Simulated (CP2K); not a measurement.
# CH5B2FO (SMILES BOC(B)F) at GFN1-xTB

What is the vertical electron affinity of CH5B2FO at GFN1-xTB? 

The calculation is run with CP2K 2026.2.

4 further runs of the same task are left out: 4 set aside as unsound or not needed.

## 1. The system as given

The species is CH5B2FO (10 atoms), meant as a singlet with charge 0. SMILES: `BOC(B)F`. The coordinates come from a GFN2-xTB relaxation. This is one conformer, not always the lowest.

Bond lengths: B1–O2 1.324 Å, O2–C3 1.392 Å, C3–B4 1.585 Å, C3–F5 1.385 Å, B1–H6 1.169 Å, B1–H7 1.182 Å, C3–H8 1.116 Å, B4–H9 1.164 Å, B4–H10 1.163 Å. Some angles: B1–O2–C3 125.4°, O2–C3–B4 116.6°, O2–C3–F5 106.4°, B4–C3–F5 114.1°, O2–B1–H6 115.3°, O2–B1–H7 122.1°, O2–C3–H8 110.2°, B4–C3–H8 104.8°, F5–C3–H8 104.1°, C3–B4–H9 117.9°.

## 2. Energy and forces at GFN1-xTB

Input file mol.inp:

```
&GLOBAL
  PROJECT_NAME mol
  RUN_TYPE ENERGY_FORCE
  PRINT_LEVEL MEDIUM
&END GLOBAL

&FORCE_EVAL
  METHOD QS
  &DFT
    CHARGE 0
    MULTIPLICITY 1
    &QS
      METHOD XTB
      EPS_DEFAULT 1.0E-10
      &XTB
        GFN_TYPE TBLITE
        &TBLITE
          METHOD GFN1
        &END TBLITE
        CHECK_ATOMIC_CHARGES F
      &END XTB
    &END QS
    &POISSON
      PERIODIC NONE
      POISSON_SOLVER ANALYTIC
    &END POISSON
    &SCF
      SCF_GUESS ATOMIC
      EPS_SCF 1.0E-07
      MAX_SCF 150
      ADDED_MOS 8
      &DIAGONALIZATION
        ALGORITHM STANDARD
      &END DIAGONALIZATION
      &MIXING
        METHOD DIRECT_P_MIXING
        ALPHA 0.4
      &END MIXING
      &SMEAR ON
        METHOD FERMI_DIRAC
        ELECTRONIC_TEMPERATURE [K] 300
      &END SMEAR
    &END SCF
    ! extra output
    &PRINT
      &MOMENTS
        PERIODIC F
        REFERENCE COM
        MAX_MOMENT 1
      &END MOMENTS
      &MO ON
        ENERGIES T
        OCCUPATION_NUMBERS T
        NDIGITS 6
        &EACH
          QS_SCF 0
        &END EACH
        ADD_LAST NUMERIC
      &END MO
      &HIRSHFELD OFF
      &END HIRSHFELD
    &END PRINT
  &END DFT
  ! structure
  &SUBSYS
    &CELL
      ABC [angstrom] 13.8 14 13
      PERIODIC NONE
    &END CELL
    &COORD
      B      5.895730     8.313050     7.044335
      O      7.116790     7.851030     6.822595
      C      7.489710     7.034590     5.758175
      B      7.976510     5.571300     6.123155
      F      8.398880     7.761850     5.007135
      H      5.780450     8.987290     7.992865
      H      4.986900     8.048280     6.337125
      H      6.626430     6.883340     5.066875
      H      7.424090     5.012710     6.981405
      H      8.813100     5.079660     5.482385
    &END COORD
  &END SUBSYS
  &PRINT
    &FORCES ON
    &END FORCES
  &END PRINT
&END FORCE_EVAL
```

Run with:

```
$ OMP_NUM_THREADS=1 cp2k.psmp -i mol.inp > mol.out 2>&1
```

Standard output:

```text
CP2K| version string:                                       CP2K version 2026.2
[...]
 GLOBAL| Method name                                                        CP2K
[...]
 GLOBAL| Run type                                                   ENERGY_FORCE
[...]
                             - Atoms:                                         10
[...]
                             - Spherical basis functions:                     30
[...]
 Number of electrons:                                                         28
[...]
  *** SCF run converged in    12 steps ***
[...]
  Fermi energy:                                                -0.34775668851956
[...]
 TB_DIPOLE| Moment [Debye]         -1.42099259      -2.16400617       0.10466878
 TB_DIPOLE| Derivative [a.u.]       0.00000000       0.00000000       0.00000000
[...]
 ENERGY| Total FORCE_EVAL ( QS ) energy [hartree]            -17.418831029673477
 FORCES| Atomic forces [hartree/bohr]
 FORCES|   Atom     x               y               z               |f|
 FORCES|      1 -1.10389745E-02  7.06578176E-03  4.07939269E-03   1.37268232E-02
 FORCES|      2  1.44032941E-02 -9.38648992E-03 -1.77559850E-03   1.72833395E-02
 FORCES|      3  4.88610560E-03  1.48266663E-03 -7.29040364E-03   8.90069174E-03
 FORCES|      4 -1.60070963E-04  1.52203754E-02 -1.02622852E-03   1.52557725E-02
 FORCES|      5 -2.28196006E-03 -6.19019269E-03  2.86039908E-03   7.19080734E-03
 FORCES|      6 -1.88081589E-03  3.77715024E-03  5.18728632E-03   6.68672354E-03
 FORCES|      7 -4.75269654E-03 -1.88441668E-03 -4.01412616E-03   6.50018149E-03
 FORCES|      8 -5.40195243E-04  3.68128771E-04  1.24323080E-03   1.40461828E-03
 FORCES|      9 -3.47104111E-03 -5.21790013E-03  4.83358127E-03   7.91442455E-03
 FORCES|     10  4.83635461E-03 -5.23510338E-03 -4.09753333E-03   8.22109560E-03
 FORCES| Sum    -5.89805982E-17  9.80118764E-17 -7.54604712E-17
 FORCES| Total atomic force                                       1.37037665E-16
[...]
```

It took 0.28 s on 1 thread of Arm Neoverse V1, shared host.

## 3. The doublet anion, same level

Input file qs.inp:

```
&FORCE_EVAL
    METHOD QS
    &DFT
        CHARGE -1
        MULTIPLICITY 2
        UKS T
        &QS
            METHOD XTB
            EPS_DEFAULT 1.0E-10
            &XTB
                GFN_TYPE TBLITE
                &TBLITE
                    METHOD GFN1
                &END TBLITE
                CHECK_ATOMIC_CHARGES F
            &END XTB
        &END QS
        # cluster boundary conditions
        &POISSON
            PERIODIC NONE
            POISSON_SOLVER ANALYTIC
        &END POISSON
        # self-consistent field
        &SCF
            SCF_GUESS ATOMIC
            EPS_SCF 1.0E-07
            MAX_SCF 150
            ADDED_MOS 2
            &DIAGONALIZATION
                ALGORITHM STANDARD
            &END DIAGONALIZATION
            &MIXING
                METHOD DIRECT_P_MIXING
                ALPHA 0.4
            &END MIXING
            &SMEAR ON
                METHOD FERMI_DIRAC
                ELECTRONIC_TEMPERATURE [K] 300
            &END SMEAR
        &END SCF
        # extra output
        &PRINT
            &MOMENTS
                PERIODIC F
                REFERENCE COM
                MAX_MOMENT 1
            &END MOMENTS
            &MO ON
                ENERGIES T
                OCCUPATION_NUMBERS T
                NDIGITS 6
                &EACH
                    QS_SCF 0
                &END EACH
                ADD_LAST NUMERIC
            &END MO
            &HIRSHFELD OFF
            &END HIRSHFELD
        &END PRINT
    &END DFT
    # atoms, cell and kinds
    &SUBSYS
        # vacuum box
        &CELL
            ABC [angstrom] 13.8 14 13
            PERIODIC NONE
        &END CELL
        &COORD
            B      5.895730     8.313050     7.044335
            O      7.116790     7.851030     6.822595
            C      7.489710     7.034590     5.758175
            B      7.976510     5.571300     6.123155
            F      8.398880     7.761850     5.007135
            H      5.780450     8.987290     7.992865
            H      4.986900     8.048280     6.337125
            H      6.626430     6.883340     5.066875
            H      7.424090     5.012710     6.981405
            H      8.813100     5.079660     5.482385
        &END COORD
    &END SUBSYS
    &PRINT
        &FORCES ON
        &END FORCES
    &END PRINT
&END FORCE_EVAL

&GLOBAL
    PROJECT_NAME qs
    RUN_TYPE ENERGY_FORCE
    PRINT_LEVEL MEDIUM
&END GLOBAL
```

Run with:

```
$ OMP_NUM_THREADS=1 cp2k.psmp -i qs.inp > qs.out 2>&1
```

Standard output:

```text
CP2K| version string:                                       CP2K version 2026.2
[...]
 GLOBAL| Method name                                                        CP2K
[...]
 GLOBAL| Run type                                                   ENERGY_FORCE
[...]
                             - Atoms:                                         10
[...]
                             - Spherical basis functions:                     30
[...]
 Number of electrons:                                                         15
[...]
  *** SCF run converged in    28 steps ***
[...]
  Fermi energy:                                                -0.06551013744475
[...]
 TB_DIPOLE| Moment [Debye]         -2.38296258       4.00079031      -0.26202621
 TB_DIPOLE| Derivative [a.u.]       0.00000000       0.00000000       0.00000000
[...]
 ENERGY| Total FORCE_EVAL ( QS ) energy [hartree]            -17.599316251107378
 FORCES| Atomic forces [hartree/bohr]
 FORCES|   Atom     x               y               z               |f|
 FORCES|      1  6.67596343E-03 -2.31219715E-03 -2.93621703E-04   7.07113548E-03
 FORCES|      2  8.16619839E-04  1.16129758E-02  9.32689015E-03   1.49170692E-02
 FORCES|      3 -4.41263779E-03 -2.52407908E-02 -1.81104451E-02   3.13776531E-02
 FORCES|      4  7.24880662E-03 -1.79867068E-03  6.40194017E-03   9.83693304E-03
 FORCES|      5  5.12563554E-03  6.52004300E-03 -3.31733612E-03   8.93240278E-03
 FORCES|      6 -5.45530989E-03  6.49478248E-03  9.37140550E-03   1.26398515E-02
 FORCES|      7 -9.05111035E-03 -4.97471119E-04 -4.45726827E-03   1.01013522E-02
 FORCES|      8 -4.16240855E-03  1.41549992E-02 -1.66903756E-03   1.48484119E-02
 FORCES|      9 -4.35362809E-03 -4.76828833E-03  7.93314773E-03   1.02286599E-02
 FORCES|     10  7.56806925E-03 -4.16538249E-03 -5.18567483E-03   1.00755797E-02
 FORCES| Sum     8.32667268E-17  2.86229374E-17 -2.52402266E-16
 FORCES| Total atomic force                                       2.67319143E-16
[...]
```

Run time: 0.32 s. Hardware: 1 thread of Arm Neoverse V1, shared host.

## 4. Results

At GFN1-xTB:

```
                                                  quantity         value
                             singlet CH5B2FO: total energy  -17.41883 Eh
singlet CH5B2FO: dipole moment (from atomic charges alone)        2.59 D
                              singlet CH5B2FO: HOMO energy     -12.17 eV
                              singlet CH5B2FO: LUMO energy      -8.57 eV
                            singlet CH5B2FO: HOMO–LUMO gap       3.60 eV
                 singlet CH5B2FO: largest force on an atom    0.889 eV/Å
                               doublet anion: total energy  -17.59932 Eh
         doublet anion: HOMO energy (highest over α and β)      -1.92 eV
          doublet anion: LUMO energy (lowest over α and β)      -1.63 eV
                   doublet anion: largest force on an atom    1.614 eV/Å
         vertical electron affinity (to the doublet anion)      4.911 eV
```

At fixed nuclei the extra electron is bound by 4.91 eV (474 kJ/mol). The largest force (singlet CH5B2FO) is 0.89 eV/Å: the shape isn't a stationary point for this species at this level. A minimal valence basis can't be trusted even for the sign of an electron affinity. xTB total energies overstate such differences by several eV unless an empirical shift is taken off; none is applied here. The dipole (singlet CH5B2FO) comes from point charges on the atoms alone, without atomic dipoles, so it is partial.
